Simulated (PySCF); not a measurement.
# 2-methylstyrene: NMR shifts and electronic excitations in gas and solvents, part 2 of 2

PySCF 2.14.0. Atoms count from 0. Earlier steps stand in the parts before.

## Step 5: Excited states and response: PBE0/def2-SVPD

What the job is given:

```
{"job": {"kind": "uv", "xc": "PBE0", "basis": "def2-SVPD", "dynamic": true, "nstates": 6, "ntriplets": 0}, "charge": 0, "multiplicity": 1}
C      3.071342     0.487163     0.244176
C      1.979580    -0.181822    -0.146255
C      0.600143     0.328065    -0.120245
C      0.343268     1.702751    -0.233478
C     -0.953083     2.203394    -0.198696
C     -2.025637     1.325426    -0.057036
C     -1.785621    -0.042518     0.046052
C     -0.488648    -0.563452     0.015318
C     -0.273328    -2.044401     0.143546
H      4.064231     0.037437     0.172042
H      3.013417     1.497318     0.660254
H      2.109847    -1.204805    -0.514758
H      1.182937     2.386794    -0.375026
H     -1.126615     3.277858    -0.293872
H     -3.050462     1.703340    -0.032776
H     -2.627604    -0.731280     0.157943
H      0.185985    -2.470045    -0.764095
H      0.394100    -2.287417     0.984927
H     -1.226198    -2.566306     0.306637
```

With the program's defaults for keys left out, this is: TDDFT PBE0/def2-SVPD, vertical, gas phase, core orbitals frozen in the response.

What it wrote:

```text
coarse grid: 15976 points
cycle   1  E = -348.2066584604  dE =  1.196e+00  |g| = 3.818e-01  |ddm| = 1.592e+01
cycle   2  E = -348.2106702465  dE = -4.012e-03  |g| = 3.776e-01  |ddm| = 4.415e+00
cycle   3  E = -348.2504535862  dE = -3.978e-02  |g| = 2.786e-02  |ddm| = 1.721e+00
cycle   4  E = -348.2504259285  dE =  2.766e-05  |g| = 2.884e-02  |ddm| = 2.079e-01
cycle   5  E = -348.2506546747  dE = -2.287e-04  |g| = 6.316e-03  |ddm| = 9.905e-02
cycle   6  E = -348.2506648269  dE = -1.015e-05  |g| = 2.039e-03  |ddm| = 2.987e-02
cycle   7  E = -348.2506659321  dE = -1.105e-06  |g| = 3.449e-04  |ddm| = 8.900e-03
final grid: 154592 points
cycle   8  E = -348.3040424913  dE = -6.070e-05  |g| = 7.643e-03  |ddm| = 4.999e-01
cycle   9  E = -348.3040419750  dE =  5.162e-07  |g| = 7.851e-03  |ddm| = 1.012e-01
cycle  10  E = -348.3040591693  dE = -1.719e-05  |g| = 8.718e-04  |ddm| = 3.852e-02
cycle  11  E = -348.3040593360  dE = -1.666e-07  |g| = 4.134e-04  |ddm| = 4.241e-03
cycle  12  E = -348.3040593821  dE = -4.617e-08  |g| = 8.892e-05  |ddm| = 1.462e-03
cycle  13  E = -348.3040593838  dE = -1.639e-09  |g| = 4.044e-05  |ddm| = 4.822e-04
cycle  14  E = -348.3040593842  dE = -4.167e-10  |g| = 1.014e-05  |ddm| = 1.680e-04
converged SCF energy = -348.3040593842

Static polarisability (au): isotropic 109.202, principal 65.211 117.386 145.009

Singlet excitations
state   eV       nm        f      main configurations
  1   4.8348    256.4   0.07560   H-1->L 0.42, H->L 0.30, H->L+1 0.25
  2   5.0587    245.1   0.26574   H->L 0.64, H-1->L 0.25
  3   5.8671    211.3   0.17231   H->L+1 0.61, H-1->L 0.30
  4   6.3721    194.6   0.02138   H->L+2 0.52, H->L+3 0.19, H-2->L 0.19
  5   6.4297    192.8   0.35847   H-1->L+1 0.70, H-2->L 0.23
  6   6.4665    191.7   0.01847   H->L+2 0.43, H->L+3 0.29, H-2->L 0.19
```

It took 62 s on 1 thread of Arm Neoverse V1, shared host; peak memory 1.1 GiB.

Frontier orbitals and where they lie:

```
orbital     eV                      atoms
 HOMO−3  -9.43   C1 13 %, C2 10 %, C6 8 %
 HOMO−2  -8.49  C1 27 %, C0 20 %, C2 12 %
 HOMO−1  -7.11  C6 21 %, C3 21 %, C4 18 %
   HOMO  -6.57  C0 18 %, C2 16 %, C5 15 %
   LUMO  -1.03  C0 20 %, C1 15 %, C5 13 %
 LUMO+1  -0.15  C7 19 %, C4 19 %, C3 17 %
 LUMO+2   0.85    C8 19 %, C1 9 %, C6 7 %
```

With each of the 6 states as a Gaussian band of 0.4 eV half-width at 1/e, the curve within the window shown has maxima at 247 nm (ε 13,000), 194 nm (ε 17,000) L/(mol cm). Beyond the last state computed it falls off for lack of states. The curve at chosen wavelengths:

nm, ε (L/mol/cm) and a bar:
```
      183       7941 ##############
      187      12948 #######################
      192      16895 ##############################
      196      16888 ##############################
      200      14981 ##########################
      205      12127 #####################
      209      10264 ##################
      214       8351 ##############
      218       7109 ############
      222       6411 ###########
      227       6755 ###########
      231       8026 ##############
      235       9817 #################
      240      11963 #####################
      244      13004 #######################
      248      13157 #######################
      253      12130 #####################
      257      10599 ##################
      261       8760 ###############
      266       6438 ###########
      270       4788 ########
      275       3130 #####
      279       2141 ###
      283       1420 ##
      288        817 #
      292        510
```

Further results of this job:

```
           property  computed
  dipole moment (D)      0.40
polarisability (Å³)     16.18
 HOMO–LUMO gap (eV)      5.53
      −ε(HOMO) (eV)      6.57
C6 with itself (au)      4231
```

## Step 6: TDDFT and polarisability: PBE0/def2-SVPD in cyclohexane

Settings changed since step 5:

```diff
@@ -1,2 +1,2 @@
-{"job": {"kind": "uv", "xc": "PBE0", "basis": "def2-SVPD", "dynamic": true, "nstates": 6, "ntriplets": 0}, "charge": 0, "multiplicity": 1}
+{"job": {"kind": "uv", "xc": "PBE0", "basis": "def2-SVPD", "solvent": "cyclohexane", "nstates": 6, "ntriplets": 0}, "charge": 0, "multiplicity": 1}
 C      3.071342     0.487163     0.244176
```

Level: TDDFT PBE0/def2-SVPD, vertical, IEF-PCM cyclohexane (non-equilibrium linear response), core orbitals frozen in the response.

What it wrote:

```text
coarse grid: 15976 points
cycle   1  E = -348.2103574799  dE =  1.192e+00  |g| = 3.753e-01  |ddm| = 1.596e+01
cycle   2  E = -348.2167237213  dE = -6.366e-03  |g| = 3.593e-01  |ddm| = 4.249e+00
cycle   3  E = -348.2525264886  dE = -3.580e-02  |g| = 2.891e-02  |ddm| = 1.561e+00
cycle   4  E = -348.2524559318  dE =  7.056e-05  |g| = 3.239e-02  |ddm| = 1.999e-01
cycle   5  E = -348.2527489689  dE = -2.930e-04  |g| = 4.571e-03  |ddm| = 1.144e-01
cycle   6  E = -348.2527539805  dE = -5.012e-06  |g| = 1.521e-03  |ddm| = 2.426e-02
final grid: 154592 points
cycle   7  E = -348.3060993362  dE = -6.036e-05  |g| = 7.958e-03  |ddm| = 4.940e-01
cycle   8  E = -348.3060966821  dE =  2.654e-06  |g| = 8.585e-03  |ddm| = 1.103e-01
cycle   9  E = -348.3061173348  dE = -2.065e-05  |g| = 1.529e-03  |ddm| = 4.561e-02
cycle  10  E = -348.3061179418  dE = -6.070e-07  |g| = 3.130e-04  |ddm| = 5.378e-03
cycle  11  E = -348.3061179642  dE = -2.233e-08  |g| = 1.167e-04  |ddm| = 1.549e-03
cycle  12  E = -348.3061179677  dE = -3.506e-09  |g| = 3.513e-05  |ddm| = 5.730e-04
cycle  13  E = -348.3061179680  dE = -3.408e-10  |g| = 9.147e-06  |ddm| = 1.786e-04
converged SCF energy = -348.3061179680

Static polarisability (au): isotropic 125.369, principal 73.243 134.936 167.929

Singlet excitations
state   eV       nm        f      main configurations
  1   4.7941    258.6   0.21733   H->L 0.57, H-1->L 0.25, H->L+1 0.15
  2   4.9798    249.0   0.24493   H-1->L 0.43, H->L 0.40, H->L+1 0.15
  3   5.7972    213.9   0.25365   H->L+1 0.64, H-1->L 0.29
  4   6.3217    196.1   0.41950   H-1->L+1 0.82
  5   6.3827    194.3   0.03630   H-2->L 0.40, H->L+2 0.39, H->L+3 0.16
  6   6.4882    191.1   0.02094   H->L+2 0.52, H->L+3 0.24, H-2->L 0.17
```

Run time: 49 s. Hardware: 1 thread of Arm Neoverse V1, shared host; peak memory 1.1 GiB.

Key values: HOMO -6.57 eV, LUMO -1.03 eV; lowest singlet 4.79 eV.

## Step 7: TDDFT and polarisability: PBE0/def2-SVPD in water

Settings changed since step 6:

```diff
@@ -1,2 +1,2 @@
-{"job": {"kind": "uv", "xc": "PBE0", "basis": "def2-SVPD", "solvent": "cyclohexane", "nstates": 6, "ntriplets": 0}, "charge": 0, "multiplicity": 1}
+{"job": {"kind": "uv", "xc": "PBE0", "basis": "def2-SVPD", "solvent": "water", "nstates": 6, "ntriplets": 0}, "charge": 0, "multiplicity": 1}
 C      3.071342     0.487163     0.244176
```

Level: TDDFT PBE0/def2-SVPD, vertical, IEF-PCM water (non-equilibrium linear response), core orbitals frozen in the response.

What it wrote:

```text
coarse grid: 15976 points
cycle   1  E = -348.2164546961  dE =  1.186e+00  |g| = 3.662e-01  |ddm| = 1.602e+01
cycle   2  E = -348.2255236212  dE = -9.069e-03  |g| = 3.353e-01  |ddm| = 4.191e+00
cycle   3  E = -348.2562586662  dE = -3.074e-02  |g| = 3.558e-02  |ddm| = 1.374e+00
cycle   4  E = -348.2562437502  dE =  1.492e-05  |g| = 3.584e-02  |ddm| = 2.372e-01
cycle   5  E = -348.2566028723  dE = -3.591e-04  |g| = 2.701e-03  |ddm| = 1.356e-01
cycle   6  E = -348.2566045422  dE = -1.670e-06  |g| = 9.119e-04  |ddm| = 1.643e-02
final grid: 154592 points
cycle   7  E = -348.3098920746  dE = -6.230e-05  |g| = 7.421e-03  |ddm| = 4.967e-01
cycle   8  E = -348.3098937656  dE = -1.691e-06  |g| = 7.131e-03  |ddm| = 9.402e-02
cycle   9  E = -348.3099079027  dE = -1.414e-05  |g| = 6.696e-04  |ddm| = 3.255e-02
cycle  10  E = -348.3099079946  dE = -9.190e-08  |g| = 3.196e-04  |ddm| = 3.209e-03
cycle  11  E = -348.3099080205  dE = -2.585e-08  |g| = 7.583e-05  |ddm| = 1.228e-03
cycle  12  E = -348.3099080218  dE = -1.294e-09  |g| = 3.096e-05  |ddm| = 4.181e-04
cycle  13  E = -348.3099080220  dE = -2.642e-10  |g| = 4.331e-06  |ddm| = 1.422e-04
converged SCF energy = -348.3099080220

Static polarisability (au): isotropic 157.197, principal 95.389 167.869 208.334

Singlet excitations
state   eV       nm        f      main configurations
  1   4.8114    257.7   0.18473   H->L 0.52, H-1->L 0.27, H->L+1 0.17
  2   5.0138    247.3   0.25596   H->L 0.44, H-1->L 0.40, H->L+1 0.14
  3   5.8180    213.1   0.23595   H->L+1 0.63, H-1->L 0.30
  4   6.3460    195.4   0.41666   H-1->L+1 0.81
  5   6.3985    193.8   0.02601   H-2->L 0.44, H->L+2 0.37, H->L+3 0.14
  6   6.5351    189.7   0.02642   H->L+2 0.52, H->L+3 0.28, H-2->L 0.12
```

Wall time 54 s (1 thread of Arm Neoverse V1, shared host); peak memory 1.1 GiB.

Key values: HOMO -6.63 eV, LUMO -1.07 eV; lowest singlet 4.81 eV.

## Step 8: Run by run: NMR shifts

Shifts (ppm) of some atoms, chosen among heavy atoms and hydrogens apart, with basis size and wall time:

```
                         run     C1     C7     C6     C5     C0   H15    H9  functions  time
PBE0/pcSseg-1 in cyclohexane  144.4  141.4  135.9  134.2  122.8  7.33  5.63        203  31 s
      PBE0/pcSseg-1 in water  145.2  143.2  136.9  135.2  124.6  7.50  5.78        203  30 s
```

The continuum's effect on the ground state:

```
    solvent      ε  polarisation energy (Eh)  μ (D)
cyclohexane   2.02                   -0.0024   0.49
      water  78.36                   -0.0072   0.60
```

## Step 9: Side by side: electronic excitations

Excitations and ground-state properties, with basis size and wall time:

```
                          run  lowest singlet (eV)  brightest (eV)      f  gap (eV)  α (Å³)  μ (D)  functions  time
               PBE0/def2-SVPD                 4.83            6.43  0.358      5.53   16.18   0.40        260  62 s
PBE0/def2-SVPD in cyclohexane                 4.79            6.32  0.419      5.54   18.58   0.48        260  49 s
      PBE0/def2-SVPD in water                 4.81            6.35  0.417      5.55   23.29   0.60        260  54 s
```

The continuum's effect on the ground state:

```
    solvent      ε  polarisation energy (Eh)  μ (D)
cyclohexane   2.02                   -0.0022   0.48
      water  78.36                   -0.0067   0.60
```

## Step 10: Results

This closing draws on all 2 parts.

| quantity | value |
| --- | --- |
| point group | C1 |
| rotational constants (main isotopes) | 2.51, 1.54, 0.97 GHz |
| 13C shifts against TMS (PBE0/pcSseg-1, cyclohexane) | 144.4, 142.2, 141.4, 135.9, 134.2, 132.2, 130.9, 122.8, 22.4 ppm |
| 1H shifts against TMS (PBE0/pcSseg-1, cyclohexane, means over atoms taken as alike) | 7.67, 7.38, 7.36, 7.33, 7.11, 5.97, 5.63, 2.36 ppm |
| lowest singlet (PBE0/def2-SVPD) | 4.83 eV (256 nm), f = 0.076 |
| brightest single state of those computed | state 5, 6.43 eV, f = 0.358 |
| range of the shift of C0 | 122.8 to 124.6 ppm |
| range of the lowest singlet | 4.79 to 4.83 eV |

Over 8 steps the energy fell by 0.248 eV; of the close pairs, C3–H12 changed most, 1.038 to 1.092 Å. No frequency check was run at this level, so the end point may be a saddle. NICS(1)zz of -27 ppm above the planar ring from C2 marks a diatropic (aromatic) ring current. The first singlet state (HOMO−1→LUMO 0.42, HOMO→LUMO 0.30) lies at 4.83 eV and is bright; of the 6 states computed, the strongest absorption comes from state 5 at 6.43 eV. Across the 2 runs the shift of C0 moves most, between 122.8 (PBE0/pcSseg-1 in cyclohexane) and 124.6 ppm (PBE0/pcSseg-1 in water). Part of that comes from the computed reference. The continuum holds electrostatics alone: no hydrogen bonds to the solvent, and the gas-phase geometry is kept. The lowest singlet runs from 4.79 eV (PBE0/def2-SVPD in cyclohexane) to 4.83 eV (PBE0/def2-SVPD), while the orbital gap spans 5.53 to 5.55 eV. The lowest state need not be the same one in every run.
